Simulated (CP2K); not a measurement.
# CH7BN2Si (SMILES BN[SiH]1CN1) at PM3

Aim: the vertical electron affinity of CH7BN2Si at PM3, from 2 runs. 

The calculation is run with CP2K 2026.2.

2 further runs of the same task are left out: 1 that didn't finish, 1 set aside as unsound or not needed.

**1. Starting point**

CH7BN2Si has 12 atoms, charge 0, and is taken as a singlet. As SMILES, `BN[SiH]1CN1`. The shape comes from a force field and isn't a relaxed structure. This is one conformer, not always the lowest.

Bond lengths: B1–N2 1.512 Å, N2–Si3 1.813 Å, Si3–C4 1.863 Å, Si3–N5 1.865 Å, C4–N5 1.397 Å, B1–H6 1.244 Å, B1–H7 1.132 Å, N2–H8 1.059 Å, Si3–H9 1.405 Å, C4–H10 1.113 Å, C4–H11 1.140 Å, N5–H12 1.014 Å. Some angles: B1–N2–Si3 108.8°, N2–Si3–C4 112.5°, N2–Si3–N5 107.2°, C4–Si3–N5 44.0°, Si3–C4–N5 68.1°, Si3–N5–C4 67.9°, B1–N2–H8 109.6°, Si3–N2–H8 107.3°, N2–B1–H6 116.5°, N2–B1–H7 122.6°.

**2. Energy and gradient at PM3**

run.py reads:

```python
import numpy as np
from ase import Atoms
from ase.calculators.cp2k import CP2K

atoms = Atoms(['B', 'N', 'Si', 'C', 'N', 'H', 'H', 'H', 'H', 'H', 'H', 'H'],
              positions=[(-0.688600, -2.048800, 1.095400),
                         (0.408700, -1.067400, 0.750700),
                         (-0.175600, 0.017400, -0.578600),
                         (0.299800, 1.798300, -0.305300),
                         (1.253200, 1.114500, -1.063300),
                         (-1.765400, -1.562500, 1.484100),
                         (-0.554900, -3.169700, 1.008200),
                         (0.614400, -0.455600, 1.589900),
                         (-0.634200, -0.589200, -1.760100),
                         (0.564100, 2.057500, 0.744300),
                         (-0.381500, 2.503000, -0.888200),
                         (1.137000, 1.347300, -2.042900)])
atoms.set_cell([15.0, 17.7, 15.6])
atoms.center()
inp = """
&FORCE_EVAL
    METHOD Quickstep
    &DFT
        &QS
            METHOD PM3
            EPS_DEFAULT 1.0E-10
            &SE
                &COULOMB
                    CUTOFF [angstrom] 50
                    RC_RANGE [angstrom] 0
                &END COULOMB
                &EXCHANGE
                    CUTOFF [angstrom] 50
                    RC_RANGE [angstrom] 0
                &END EXCHANGE
            &END SE
        &END QS
        # isolated system
        &POISSON
            PERIODIC NONE
            POISSON_SOLVER ANALYTIC
        &END POISSON
        # self-consistent field
        &SCF
            SCF_GUESS ATOMIC
            EPS_SCF 1.0E-06
            MAX_SCF 150
            ADDED_MOS 2
            &DIAGONALIZATION
                ALGORITHM STANDARD
            &END DIAGONALIZATION
            &MIXING
                METHOD DIRECT_P_MIXING
                ALPHA 0.4
            &END MIXING
        &END SCF
        # extra output
        &PRINT
            &MOMENTS
                PERIODIC F
                REFERENCE COM
                MAX_MOMENT 1
            &END MOMENTS
            &MO ON
                ENERGIES T
                OCCUPATION_NUMBERS T
                NDIGITS 6
                &EACH
                    QS_SCF 0
                &END EACH
                ADD_LAST NUMERIC
            &END MO
            &HIRSHFELD OFF
            &END HIRSHFELD
        &END PRINT
    &END DFT
    # atoms, cell and kinds
    &SUBSYS
    &END SUBSYS
&END FORCE_EVAL
"""
cp2k = CP2K(command="cp2k.psmp -s", label="qs", inp=inp, basis_set=None, basis_set_file=None, potential_file=None, pseudo_potential=None, xc=None, cutoff=None, max_scf=None, charge=None, uks=False,
            force_eval_method=None, print_level="LOW", poisson_solver=None, stress_tensor=False)
atoms.calc = cp2k
e = atoms.get_potential_energy()
f = atoms.get_forces()
print(f"energy = {e:.6f} eV")
print("forces (eV/angstrom):")
for s, v in zip(atoms.get_chemical_symbols(), f):
    print(f"{s:2s} {v[0]:10.5f} {v[1]:10.5f} {v[2]:10.5f}")
```

Command:

```
OMP_NUM_THREADS=1 python run.py
```

The program printed:

```text
energy = -680.290358 eV
forces (eV/angstrom):
B    -0.74204    2.79186    0.48192
N    -0.28092    1.24340    0.89255
Si    1.97010   -0.42431    1.32467
C    -3.82444    1.57029    0.78905
N     1.29945   -1.52786   -1.99772
H     0.73221   -0.58302   -0.21308
H     0.25656   -1.73324   -0.18356
H    -0.42079   -1.43705   -1.39742
H    -0.81679   -0.30704   -0.58295
H     0.05907    0.32765   -0.65740
H     0.97987    0.01176    1.05795
H     0.78772    0.06758    0.48600
```

qs.out:

```text
CP2K| version string:                                       CP2K version 2026.2
 CP2K| Input file name                                                    qs.inp

 GLOBAL| Basis set file name                                           BASIS_SET
 GLOBAL| Potential file name                                           POTENTIAL
 GLOBAL| Coordinate file name                                      __STD_INPUT__
 GLOBAL| Method name                                                        CP2K
 GLOBAL| Project name                                                         qs
 GLOBAL| Run type                                                   ENERGY_FORCE
 GLOBAL| FFT library                                                       FFTW3
 GLOBAL| Diagonalization library                                       ScaLAPACK
 GLOBAL| Global print level                                                  LOW
 GLOBAL| Total number of message passing processes                             1
 GLOBAL| Number of threads for this process                                    1
 GLOBAL| CPU model name                                                  UNKNOWN

 GENERATE|  Preliminary Number of Bonds generated:                             0
 GENERATE|  Achieved consistency in connectivity generation.

 *** WARNING in qs_kind_types.F:2264 :: Information provided in the input ***
[... 5 lines left out ...]
 *** WARNING in qs_kind_types.F:2264 :: Information provided in the input ***
[... 5 lines left out ...]
 *** WARNING in qs_kind_types.F:2264 :: Information provided in the input ***
[... 79 lines left out ...]
  *** SCF run converged in    21 steps ***
[... 9 lines left out ...]
  Heat of formation [kcal/mol]:                                27.42868688788920
[... 14 lines left out ...]
 SE_DIPOLE| Moment [a.u.]           1.01163116      -0.24599537      -0.05901044
[... 1 line left out ...]
 SE_DIPOLE| Derivative [a.u.]       0.00000000       0.00000000       0.00000000
[... 27 lines left out ...]
 -------------------------------------------------------------------------------
```

Wall time 0.89 s (1 thread of Arm Neoverse V1, shared host).

**3. The doublet anion**

cp2k_ase.py reads:

```python
import numpy as np
from ase import Atoms
from ase.calculators.cp2k import CP2K

atoms = Atoms(['B', 'N', 'Si', 'C', 'N', 'H', 'H', 'H', 'H', 'H', 'H', 'H'],
              positions=[(-0.688600, -2.048800, 1.095400),
                         (0.408700, -1.067400, 0.750700),
                         (-0.175600, 0.017400, -0.578600),
                         (0.299800, 1.798300, -0.305300),
                         (1.253200, 1.114500, -1.063300),
                         (-1.765400, -1.562500, 1.484100),
                         (-0.554900, -3.169700, 1.008200),
                         (0.614400, -0.455600, 1.589900),
                         (-0.634200, -0.589200, -1.760100),
                         (0.564100, 2.057500, 0.744300),
                         (-0.381500, 2.503000, -0.888200),
                         (1.137000, 1.347300, -2.042900)])
atoms.set_cell([15.0, 17.7, 15.6])
atoms.center()
cp2k_input = """
&FORCE_EVAL
    METHOD QS
    &DFT
        CHARGE -1
        MULTIPLICITY 2
        UKS T
        &QS
            METHOD PM3
            EPS_DEFAULT 1.0E-10
            &SE
                &COULOMB
                    CUTOFF [angstrom] 50
                    RC_RANGE [angstrom] 0
                &END COULOMB
                &EXCHANGE
                    CUTOFF [angstrom] 50
                    RC_RANGE [angstrom] 0
                &END EXCHANGE
            &END SE
        &END QS
        &POISSON
            PERIODIC NONE
            POISSON_SOLVER ANALYTIC
        &END POISSON
        &SCF
            SCF_GUESS ATOMIC
            EPS_SCF 1.0E-06
            MAX_SCF 30
            &OT ON
                MINIMIZER CG
                PRECONDITIONER FULL_SINGLE_INVERSE
            &END OT
            &OUTER_SCF
                EPS_SCF 1.0E-06
                MAX_SCF 8
            &END OUTER_SCF
        &END SCF
        &PRINT
            &MOMENTS
                PERIODIC F
                REFERENCE COM
                MAX_MOMENT 1
            &END MOMENTS
            &MO_CUBES
                NLUMO 5
                NHOMO -1
                WRITE_CUBE F
            &END MO_CUBES
            &HIRSHFELD OFF
            &END HIRSHFELD
        &END PRINT
    &END DFT
    &SUBSYS
    &END SUBSYS
&END FORCE_EVAL
"""
calculator = CP2K(command="cp2k.psmp -s", label="qs", inp=cp2k_input, basis_set=None, basis_set_file=None, potential_file=None, pseudo_potential=None, xc=None, cutoff=None, max_scf=None, charge=None, uks=False,
            force_eval_method=None, print_level="LOW", poisson_solver=None, stress_tensor=False)
atoms.calc = calculator
print("E / eV:", round(atoms.get_potential_energy(), 6))
forces = atoms.get_forces()
print(np.array2string(forces, precision=5, suppress_small=True))
print("largest force / (eV/A): %.4f" % np.linalg.norm(forces, axis=1).max())
```

Command:

```
OMP_NUM_THREADS=1 python cp2k_ase.py
```

The program printed:

```text
E / eV: -681.173824
[[-0.45981  3.51833  0.10857]
 [ 0.33849 -0.07287  1.5121 ]
 [ 0.12314 -0.02286  1.05249]
 [-2.36517  2.89442  0.99355]
 [ 0.93399 -1.45375 -1.69684]
 [ 0.69181 -0.64246 -0.04282]
 [ 0.26201 -1.88159 -0.18191]
 [-0.65905 -1.27814 -1.47252]
 [-0.30851 -1.04293 -1.09142]
 [-0.01708  0.24963 -0.74524]
 [ 0.87046 -0.2576   1.08534]
 [ 0.58973 -0.0102   0.47871]]
largest force / (eV/A): 3.8677
```

qs.out:

```text
CP2K| version string:                                       CP2K version 2026.2
 CP2K| Input file name                                                    qs.inp

 GLOBAL| Basis set file name                                           BASIS_SET
 GLOBAL| Potential file name                                           POTENTIAL
 GLOBAL| Coordinate file name                                      __STD_INPUT__
 GLOBAL| Method name                                                        CP2K
 GLOBAL| Project name                                                         qs
 GLOBAL| Run type                                                   ENERGY_FORCE
 GLOBAL| FFT library                                                       FFTW3
 GLOBAL| Diagonalization library                                       ScaLAPACK
 GLOBAL| Global print level                                                  LOW
 GLOBAL| Total number of message passing processes                             1
 GLOBAL| Number of threads for this process                                    1
 GLOBAL| CPU model name                                                  UNKNOWN

 GENERATE|  Preliminary Number of Bonds generated:                             0
 GENERATE|  Achieved consistency in connectivity generation.

[... 6 lines left out ...]
 *** WARNING in qs_kind_types.F:2264 :: Information provided in the input ***
[... 81 lines left out ...]
  Step     Update method      Time    Convergence         Total energy    Change
[... 19 lines left out ...]
  outer SCF iter =    1 RMS gradient =   0.44E-02 energy =        -24.9339837101
[... 29 lines left out ...]
  Heat of formation [kcal/mol]:                                 7.11053896214728
[... 21 lines left out ...]
  *** SCF run converged in    20 steps ***
[... 11 lines left out ...]
  outer SCF iter =    3 RMS gradient =   0.97E-06 energy =        -25.0326785164
[... 3 lines left out ...]
 SE_DIPOLE| Moment [a.u.]          -0.12261058       0.24247543      -0.44145615
[... 3 lines left out ...]
 *** WARNING in qs_scf_post_se.F:140 :: Printing of MO cube files not ***
[... 28 lines left out ...]
 -------------------------------------------------------------------------------
```

Wall time 2.6 s (1 thread of Arm Neoverse V1, shared host).

**4. Outcome**

Level: PM3.

| quantity | value |
| --- | --- |
| singlet CH7BN2Si: total energy | -25.00021 Eh |
| singlet CH7BN2Si: dipole moment | 2.65 D |
| singlet CH7BN2Si: HOMO energy | -7.83 eV |
| singlet CH7BN2Si: LUMO energy | -0.50 eV |
| singlet CH7BN2Si: HOMO–LUMO gap | 7.32 eV |
| singlet CH7BN2Si: heat of formation | 27.4 kcal/mol |
| doublet anion: total energy | -25.03268 Eh |
| doublet anion: heat of formation | 7.1 kcal/mol |
| vertical electron affinity (to the doublet anion) | 0.883 eV |

In words: At fixed nuclei the extra electron is bound by 0.88 eV (85.2 kJ/mol). A minimal valence basis can't be trusted even for the sign of an electron affinity.
